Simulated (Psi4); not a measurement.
# UEDF1/def2-SVP (density fitting) run of BHSBr (SMILES S[B]Br)

What is the vertical doublet–quartet gap of BHSBr at UEDF1/def2-SVP (density fitting)? 

The calculation is run with Psi4 1.11.

3 further runs of the same task are left out: 1 that didn't finish, 2 set aside as unsound or not needed.

**1. The structure to begin with**

The species is BHSBr (4 atoms), meant as a doublet with charge 0. As SMILES, `S[B]Br`. The shape is that of a PBE0-D4/def2-TZVP optimisation.

Bond lengths: S1–B2 1.761 Å, B2–Br3 1.882 Å, S1–H4 1.345 Å. Angles: S1–B2–Br3 124.8°, B2–S1–H4 96.6°.

**2. Energy and one-electron properties at UEDF1/def2-SVP (density fitting)**

input.json

```json
{
  "schema_name": "qcschema_input",
  "schema_version": 1,
  "molecule": {
    "schema_name": "qcschema_molecule",
    "schema_version": 2,
    "symbols": ["S", "B", "Br", "H"],
    "geometry": [-1.32658774, 0.50002153, -1.52784357, 0.88099032, -0.19464179, 0.86398278, 1.07071882, -3.28547784, 2.61443609, -0.5202416, 2.86633659, -1.98893675],
    "molecular_charge": 0,
    "molecular_multiplicity": 2
  },
  "driver": "energy",
  "model": {
    "method": "edf1",
    "basis": "def2-SVP"
  },
  "keywords": {
    "reference": "uks",
    "scf_type": "disk_df",
    "scf_properties": ["LOWDIN_CHARGES", "MULTIPOLE(3)", "ESP_AT_NUCLEI"]
  }
}
```

On the command line:

```sh
$ psi4 --qcschema input.json -n 1 --memory 1600MB
```

stdout:

```text
[...]
  Running in c1 symmetry.
[...]
  Nuclear repulsion =  176.893243408052740
[...]
  Multiplicity = 2
[...]
  Nalpha       = 29
  Nbeta        = 28
[...]
    Number of basis functions: 69
[...]
   @DF-UKS iter   1: -2997.56246177296543   -1.07871e+00   2.12478e-02 DIIS/ADIIS
[...]
   @DF-UKS iter  10: -2997.94962395827679   -7.65931e-09   4.70816e-07 DIIS
[...]
   @S^2 Observed:                7.533583543E-01
[...]
    Orbital Energies [Eh]
    ---------------------
    Alpha Occupied:
       1A   -480.958040     2A    -88.079366     3A    -61.841804
       4A    -55.777800     5A    -55.775657     6A    -55.775229
       7A     -8.432855     8A     -7.724682     9A     -6.607894
      10A     -6.311216    11A     -6.303875    12A     -6.302291
      13A     -5.751388    14A     -5.747422    15A     -5.743994
      16A     -2.514954    17A     -2.513088    18A     -2.511965
      19A     -2.506447    20A     -2.506423    21A     -0.735667
      22A     -0.695828    23A     -0.449476    24A     -0.377452
      25A     -0.342494    26A     -0.303607    27A     -0.284609
      28A     -0.255906    29A     -0.167471
    Alpha Virtual:
[...]
  @DF-UKS Final Energy: -2997.94962395827679
   => Energetics <=
    Nuclear Repulsion Energy =            176.8932434080527401
    One-Electron Energy =               -4518.1619734870482716
    Two-Electron Energy =                1465.4052072860249609
    DFT Exchange-Correlation Energy =    -122.0861011653060757
    Empirical Dispersion Energy =           0.0000000000000000
    VV10 Nonlocal Energy =                  0.0000000000000000
    Total Energy =                      -2997.9496239582767885
[...]
 Multipole Moments:
 ------------------------------------------------------------------------------------
     Multipole            Electronic (a.u.)      Nuclear  (a.u.)        Total (a.u.)
 ------------------------------------------------------------------------------------
 L = 1.  Multiply by 2.5417464519 to convert [e a0] to [Debye]
 Dipole X            :          3.4930674           -3.6382113           -0.1451439
 Dipole Y            :         -7.0933983            7.3883733            0.2949750
 Dipole Z            :          6.8394416           -7.1236898           -0.2842482
 Magnitude           :                                                    0.4345964
[...]
```

The result, in JSON:

```text
{
 "driver": "energy",
 "model": {
  "method": "edf1",
  "basis": "def2-SVP"
 },
 "success": true,
 "return_result": -2997.949623958277,
 "properties": {
  "calcinfo_nbasis": 69,
  "calcinfo_nmo": 69,
  "calcinfo_nalpha": 29,
  "calcinfo_nbeta": 28,
  "calcinfo_natom": 4,
  "nuclear_repulsion_energy": 176.89324340805274,
  "return_energy": -2997.949623958277,
  "scf_one_electron_energy": -4518.161973487048,
  "scf_two_electron_energy": 1465.405207286025,
  "scf_xc_energy": -122.08610116530608,
  "scf_dipole_moment": [-0.14514387183208832, 0.2949749946188476, -0.28424820533442574],
  "scf_total_energy": -2997.949623958277,
  "scf_iterations": 10
 }
}
```

Run time: 5.4 s. Hardware: 1 thread of Intel Xeon Platinum 8259CL at 2.50GHz (Skylake/Cascade Lake), shared host; peak memory 0.36 GiB.

Atomic charges (e):

```
atom  Löwdin
  S1  +0.298
  B2  -0.508
 Br3  +0.198
  H4  +0.011
```

**3. The quartet, same level**

calc.dat

```
memory 1600 MB

molecule geom {
  0 4
  S
  B 1 R2
  Br 2 R3 1 A3
  H 1 R4 2 A4 3 D4

  R2 = 1.761198
  R3 = 1.882365
  A3 = 124.77711
  R4 = 1.345219
  A4 = 96.56007
  D4 = 179.99012
}

set reference uks
set scf_type disk_df

e_tot, wfn = energy('edf1/def2-SVP', return_wfn=True)
oeprop(wfn, 'LOWDIN_CHARGES', 'MULTIPOLE(3)', 'ESP_AT_NUCLEI', title='EDF1')
```

On the command line:

```sh
$ psi4 -n 1 calc.dat calc.out
```

calc.out:

```text
[...]
  Running in c1 symmetry.
[...]
  Nuclear repulsion =  176.893247660868440
[...]
  Multiplicity = 4
[...]
  Nalpha       = 30
  Nbeta        = 27
[...]
    Number of basis functions: 69
[...]
   @DF-UKS iter   1: -2997.33877030356052   -8.55017e-01   2.13302e-02 DIIS/ADIIS
[...]
   @DF-UKS iter  12: -2997.77744436507328   -1.91835e-08   1.34572e-07 DIIS
[...]
   @S^2 Observed:                3.754114492E+00
[...]
    Orbital Energies [Eh]
    ---------------------
    Alpha Occupied:
       1A   -480.969401     2A    -88.124878     3A    -61.852318
       4A    -55.788030     5A    -55.787567     6A    -55.785424
       7A     -8.443521     8A     -7.767765     9A     -6.532129
      10A     -6.319145    11A     -6.318874    12A     -6.311586
      13A     -5.794651    14A     -5.792906    15A     -5.787657
      16A     -2.525322    17A     -2.525037    18A     -2.519579
      19A     -2.519442    20A     -2.517763    21A     -0.747895
      22A     -0.725312    23A     -0.461069    24A     -0.387460
      25A     -0.353595    26A     -0.330240    27A     -0.293709
      28A     -0.287550    29A     -0.144137    30A     -0.081923
    Alpha Virtual:
[...]
  @DF-UKS Final Energy: -2997.77744436507328
   => Energetics <=
    Nuclear Repulsion Energy =            176.8932476608684397
    One-Electron Energy =               -4517.3302109030837528
    Two-Electron Energy =                1464.7527743178184210
    DFT Exchange-Correlation Energy =    -122.0932554406769839
    Empirical Dispersion Energy =           0.0000000000000000
    VV10 Nonlocal Energy =                  0.0000000000000000
    Total Energy =                      -2997.7774443650732792
[...]
 Multipole Moments:
 ------------------------------------------------------------------------------------
     Multipole            Electronic (a.u.)      Nuclear  (a.u.)        Total (a.u.)
 ------------------------------------------------------------------------------------
 L = 1.  Multiply by 2.5417464519 to convert [e a0] to [Debye]
 Dipole X            :          0.0001357           -0.0002319           -0.0000962
 Dipole Y            :         -6.0408834            6.0182190           -0.0226643
 Dipole Z            :          8.1922837           -9.0748353           -0.8825517
 Magnitude           :                                                    0.8828427
 L = 2.  Multiply by 1.3450342976 to convert [e a0^2] to [Debye ang]
 Quadrupole XX       :        -28.2296382            0.0000002          -28.2296380
 Quadrupole XY       :          0.0014516           -0.0018863           -0.0004347
[...]
```

Run time: 6 s. Hardware: 1 thread of Intel Xeon Platinum 8259CL at 2.50GHz (Skylake/Cascade Lake), shared host; peak memory 0.36 GiB.

Atomic charges (e):

| atom | Löwdin |
| --- | --- |
| S1 | +0.530 |
| B2 | -0.871 |
| Br3 | +0.321 |
| H4 | +0.020 |

**4. Outcome**

Level: UEDF1/def2-SVP (density fitting).

```
                                        quantity           value
                           doublet: total energy  -2997.94962 Eh
                          doublet: dipole moment          1.10 D
     doublet: HOMO energy (highest over α and β)        -4.56 eV
      doublet: LUMO energy (lowest over α and β)        -2.60 eV
                                   doublet: ⟨S²⟩           0.753
                           quartet: total energy  -2997.77744 Eh
                          quartet: dipole moment          2.24 D
     quartet: HOMO energy (highest over α and β)        -2.23 eV
                                   quartet: ⟨S²⟩           3.754
vertical energy of the quartet above the doublet        4.685 eV
```

In words: At this shape the quartet lies 4.69 eV (452 kJ/mol) above the doublet.
